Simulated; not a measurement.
Working through an atomisation energy of C2H3AsO, SMILES OC1=C[AsH]1

With the DFT code, driven from Python.

Interactive session:
```pycon
>>> from collections import Counter
>>> import dft as az
>>> BASIS = '6-31G*'
>>> METHOD = 'mp2'
>>> def total_energy(molecule, charge=0, unpaired=0):
...     calc = (
...         molecule.calculation()
...         .basis(gaussian=BASIS)
...         .correlation(METHOD, electrons='valence')
...         .scf(lower_state_search='off')
...     )
...     if charge:
...         calc = calc.charge(charge)
...     if unpaired:
...         calc = calc.spin('collinear', total=unpaired)
...     return calc.run().report['free_energy_ev']
...
>>> GEOMETRY = '''
... O    -1.68650    0.37050    0.12510
... C    -0.44240   -0.08270    0.07950
... C     0.71600   -0.45430    0.82600
... As    1.00950   -0.67510   -0.96420
... H    -2.25080    0.52830   -0.76550
... H     1.21640   -0.52610    1.80960
... H     1.49910    0.77130   -1.15630
... '''
>>> molecule = az.Crystal.molecule()
>>> for line in GEOMETRY.strip().splitlines():
...     symbol, *xyz = line.split()
...     molecule = molecule.atom(symbol, [float(v) for v in xyz])
...
>>> unpaired = {'O': 2, 'C': 2, 'As': 3, 'H': 1}
>>> counts = Counter(site.symbol for site in molecule.cartesian_sites)
>>> atom_energy = {s: total_energy(az.Crystal.molecule().atom(s, (0, 0, 0)), 0, unpaired[s]) for s in counts}

>>> whole = total_energy(molecule, 0, 0)
>>> for s, e in atom_energy.items():
...     print(f'{s:2s} x{counts[s]}  {e:14.5f} eV')
...
O  x1     -2037.58957 eV
C  x2     -1026.76650 eV
As x1    -60793.53161 eV
H  x3       -13.55761 eV
>>> print(f'C2H3AsO: {whole:.5f} eV')
C2H3AsO: -64948.11084 eV
>>> split = sum(counts[s] * e for s, e in atom_energy.items()) - whole
>>> print(f'atomisation energy (no zero-point term): {23.060548 * split:.1f} kcal/mol, {split / sum(counts.values()):.3f} eV an atom')
atomisation energy (no zero-point term): 525.4 kcal/mol, 3.255 eV an atom
```

525.4 kcal/mol from the electronic energies, without the zero-point term.

Notes:
- These settings explore the input space; basis and method may be short of convergence.
- The geometry is a force-field or estimated start, not a minimum of this method, and the basis set is short of its limit. All parts are taken at fixed geometry, without zero-point energy.
- In double-zeta sets correlated atomisation energies come out some 10 to 15 % low.
- Timing: 1.6 s on 1 thread of Arm Neoverse V2 (shared host), peak memory 0.21 GiB.

(Lines on the test bed's own set-up are left out of the output.)
